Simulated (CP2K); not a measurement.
# C2H8AlAs (SMILES [CH3][Al]([CH3])[AsH2]), run twice

Aim: energy and forces of C2H8AlAs at PM6.

Program for the calculation: CP2K 2026.2.

### 1 The system as given

C2H8AlAs: 12 atoms, total charge 0, spin state singlet. As SMILES, `[CH3][Al]([CH3])[AsH2]`. The shape comes from GFN2-xTB, which is rough for such elements, and wasn't checked as a minimum.

Bond lengths: C1–Al2 1.997 Å, Al2–C3 1.998 Å, Al2–As4 2.426 Å, C1–H5 1.098 Å, C1–H6 1.096 Å, C1–H7 1.096 Å, C3–H8 1.097 Å, C3–H9 1.097 Å, C3–H10 1.097 Å, As4–H11 1.516 Å, As4–H12 1.516 Å. Some angles: C1–Al2–C3 117.9°, C1–Al2–As4 122.7°, C3–Al2–As4 119.4°, Al2–C1–H5 112.8°, Al2–C1–H6 112.5°, Al2–C1–H7 112.5°, Al2–C3–H8 113.9°, Al2–C3–H9 111.9°, Al2–C3–H10 111.9°, Al2–As4–H11 83.3°.

### 2 The input as first written

File molecule.inp:

```
&GLOBAL
  PROJECT_NAME molecule
  RUN_TYPE ENERGY_FORCE
  PRINT_LEVEL MEDIUM
&END

&FORCE_EVAL
  METHOD QUICKSTEP
  &DFT
    CHARGE 0
    MULTIPLICITY 1
    &QS
      METHOD PM6
      EPS_DEFAULT 1.0E-10
      &SE
        &COULOMB
          CUTOFF [angstrom] 50
          RC_RANGE [angstrom] 0
        &END
        &EXCHANGE
          CUTOFF [angstrom] 50
          RC_RANGE [angstrom] 0
        &END
      &END
    &END
    &POISSON
      PERIODIC NONE
      POISSON_SOLVER ANALYTIC
    &END
    &SCF
      SCF_GUESS ATOMIC
      EPS_SCF 1.0E-06
      MAXSCF 100
      ADDED_MOS 2
      &DIAGONALIZATION
        ALGORITHM STANDARD
      &END
      &MIXING
        METHOD DIRECT_P_MIXING
        ALPHA 0.4
      &END
    &END
    &PRINT
      &MOMENTS
        PERIODIC F
        REFERENCE COM
        MAX_MOMENT 1
      &END
      &MO ON
        ENERGIES T
        OCCUPATION_NUMBERS T
        NDIGITS 6
        &EACH
          QS_SCF 0
        &END
        ADD_LAST NUMERIC
      &END
      &HIRSHFELD OFF
      &END
    &END
  &END
  &SUBSYS
    &CELL
      ABC [angstrom] 11.8 12.9 11.6
      PERIODIC NONE
    &END
    &COORD
      C      5.177315     8.341315     4.955415
      Al     5.411395     6.386495     5.289215
      C      6.808365     5.822555     6.602155
      As     4.079575     4.696485     4.169175
      H      4.381895     8.556355     4.229145
      H      4.923805     8.895325     5.866565
      H      6.087675     8.811915     4.566355
      H      6.881805     4.735375     6.732595
      H      6.628375     6.245455     7.598125
      H      7.806955     6.170665     6.310605
      H      5.418605     4.004675     4.001875
      H      3.993045     4.096115     5.558965
    &END
  &END
  &PRINT
    &FORCES ON
    &END
  &END
&END
```

The run is started by

```bash
$ OMP_NUM_THREADS=1 cp2k.psmp molecule.inp > molecule.out
```

The program printed:

```text
Possible matches for unknown keyword

 MAXSCF

   keyword MAX_SCF in section %__ROOT__%FORCE_EVAL%DFT%SCF score:  109
   keyword MAX_SCF in section %__ROOT__%FORCE_EVAL%DFT%XAS%SCF score:  109
   keyword EPS_SCF in section %__ROOT__%FORCE_EVAL%DFT%SCF score:  106
   enum MOPAC in section %__ROOT__%FORCE_EVAL%DFT%SCF for keyword SCF_GUESS score:  106
   keyword ROKS_F in section %__ROOT__%FORCE_EVAL%DFT%SCF score:  106

 *******************************************************************************
 *   ___                                                                       *
 *  /   \                                                                      *
 * [ABORT]                                                                     *
 *  \___/             found an unknown keyword MAXSCF in section SCF           *
 *    |                                                                        *
 *  O/|                                                                        *
 * /| |                                                                        *
 * / \                                               input/input_parsing.F:253 *
 *******************************************************************************

 ===== Routine Calling Stack =====

            5 section_vals_parse
            4 section_vals_parse
            3 section_vals_parse
            2 section_vals_parse
            1 read_input

Program received signal SIGABRT: Process abort signal.

Backtrace for this error:
#0  0x57b4cda5f957 in ???
#1  0x57b4ee314cac in __pthread_kill_implementation
#2  0x57b4ee2bbfb7 in raise
#3  0x57b4ee2a5d37 in abort
#4  0x57b4ce132d83 in ???
#5  0x57b4ce134297 in ???
#6  0x57b4ce2a42b7 in ???
#7  0x57b4ce2a38f7 in ???
#8  0x57b4ce2a38f7 in ???
#9  0x57b4ce2a38f7 in ???
#10  0x57b4cdb79807 in ???
#11  0x57b4ce3e4e8b in ???
#12  0x57b4ce3e9d0b in ???
#13  0x57b4cdb00db3 in ???
#14  0x57b4cdafef13 in ???
#15  0x57b4ee2a6573 in __libc_start_call_main
#16  0x57b4ee2a6657 in __libc_start_main_impl
#17  0x57b4cdaff06f in ???
#18  0xffffffffffffffff in ???
```

Wall time 0.3 s (1 thread of Arm Neoverse V1, shared host).

### 3 Reading the log

The program refused the input.

The telling line is `\___/             found an unknown keyword MAXSCF in section SCF`. The fault: the input text is malformed or holds a word that the program doesn't know.

### 4 The mended input

File job.inp:

```
&GLOBAL
  PROJECT job
  RUN_TYPE ENERGY_FORCE
  PRINT_LEVEL MEDIUM
&END

&FORCE_EVAL
  METHOD QUICKSTEP
  &DFT
    &QS
      METHOD PM6
      EPS_DEFAULT 1.0E-10
      &SE
        &COULOMB
          CUTOFF [angstrom] 50
          RC_RANGE [angstrom] 0
        &END
        &EXCHANGE
          CUTOFF [angstrom] 50
          RC_RANGE [angstrom] 0
        &END
      &END
    &END
    &POISSON
      PERIODIC NONE
      POISSON_SOLVER ANALYTIC
    &END
    &SCF
      SCF_GUESS ATOMIC
      EPS_SCF 1.0E-06
      MAX_SCF 100
      ADDED_MOS 2
      &DIAGONALIZATION
        ALGORITHM STANDARD
      &END
      &MIXING
        METHOD DIRECT_P_MIXING
        ALPHA 0.4
      &END
    &END
    # extra output
    &PRINT
      &MOMENTS
        PERIODIC F
        REFERENCE COM
        MAX_MOMENT 1
      &END
      &MO ON
        ENERGIES T
        OCCUPATION_NUMBERS T
        NDIGITS 6
        &EACH
          QS_SCF 0
        &END
        ADD_LAST NUMERIC
      &END
      &HIRSHFELD OFF
      &END
    &END
  &END
  &SUBSYS
    # box in angstrom
    &CELL
      ABC 11.8 12.9 11.6
      PERIODIC NONE
    &END
    &COORD
      C      5.177315     8.341315     4.955415
      Al     5.411395     6.386495     5.289215
      C      6.808365     5.822555     6.602155
      As     4.079575     4.696485     4.169175
      H      4.381895     8.556355     4.229145
      H      4.923805     8.895325     5.866565
      H      6.087675     8.811915     4.566355
      H      6.881805     4.735375     6.732595
      H      6.628375     6.245455     7.598125
      H      7.806955     6.170665     6.310605
      H      5.418605     4.004675     4.001875
      H      3.993045     4.096115     5.558965
    &END
  &END
  &PRINT
    &FORCES ON
    &END
  &END
&END
```

The run is started by

```bash
$ OMP_NUM_THREADS=1 cp2k.psmp -i job.inp > job.out 2>&1
```

The program printed:

```text
CP2K| version string:                                       CP2K version 2026.2
[...]
 GLOBAL| Method name                                                        CP2K
[...]
 GLOBAL| Run type                                                   ENERGY_FORCE
[...]
                             - Atoms:                                         12
[...]
                             - Spherical basis functions:                     34
[...]
 Number of electrons:                                                         24
[...]
     1 P_Mix/Diag. 0.40E+00    0.0     0.85064396       -12.7796727042 -1.28E+01
[...]
    16 DIIS/Diag.  0.11E-06    0.0     0.00000030       -19.4122779640 -7.90E-12
  *** SCF run converged in    16 steps ***
  Core-core repulsion energy [eV]:                           1221.33275150338409
  Core Hamiltonian energy [eV]:                              -851.34505055338241
  Two-electron integral energy [eV]:                        -1796.44529631864043
  Electronic energy [eV]:                                   -1749.56769871270239
  Total energy [eV]:                                         -528.23494720931853
  Atomic reference energy [eV]:                               530.84752127424451
  Heat of formation [kcal/mol]:                                60.24739396199526
[...]
 SE_DIPOLE| Moment [Debye]         -0.26084061       0.45033939      -0.26496281
 SE_DIPOLE| Derivative [a.u.]       0.00000000       0.00000000       0.00000000
 ENERGY| Total FORCE_EVAL ( QS ) energy [hartree]            -19.412277964027627
 FORCES| Atomic forces [hartree/bohr]
 FORCES|   Atom     x               y               z               |f|
 FORCES|      1  1.18773659E-04 -3.02160647E-03  2.88866891E-04   3.03770587E-03
 FORCES|      2  1.20409025E-02  2.40851705E-02  9.50899471E-03   2.85569562E-02
 FORCES|      3 -1.86924944E-03  1.78160401E-03 -1.86934194E-03   3.18789046E-03
 FORCES|      4  9.13047460E-03  4.15541498E-03  8.12685361E-03   1.29104140E-02
 FORCES|      5  2.76180229E-03 -6.91029783E-03  2.93270843E-03   7.99878408E-03
 FORCES|      6  1.27852949E-03 -7.41941934E-03  2.96001087E-04   7.53458942E-03
 FORCES|      7 -4.91331406E-05 -7.32677436E-03  1.77811089E-03   7.53960974E-03
 FORCES|      8 -5.12761732E-03  4.74083674E-03 -4.96464757E-03   8.56829726E-03
 FORCES|      9 -4.37544527E-03  1.21291773E-03 -5.66463183E-03   7.25973447E-03
 FORCES|     10 -5.95144457E-03  1.29709951E-03 -3.90521403E-03   7.23552736E-03
 FORCES|     11  2.56788870E-03 -6.70695923E-03 -1.04153625E-02   1.26513687E-02
 FORCES|     12 -1.05254815E-02 -5.88798621E-03  3.88766225E-03   1.26715453E-02
 FORCES| Sum    -1.80411242E-16 -4.16333634E-17 -4.92661467E-16
[...]
```

Wall time 0.28 s (1 thread of Arm Neoverse V1, shared host).

### 5 Summary of results

At PM6:

| quantity | value |
| --- | --- |
| total energy | -19.41228 Eh |
| dipole moment | 0.58 D |
| HOMO energy | -9.29 eV |
| LUMO energy | 1.45 eV |
| HOMO–LUMO gap | 10.74 eV |
| heat of formation at this unrelaxed shape | 60.2 kcal/mol |
| largest force on an atom | 1.468 eV/Å |

What this shows: The largest force is 1.47 eV/Å: the shape isn't a stationary point for this species at this level.
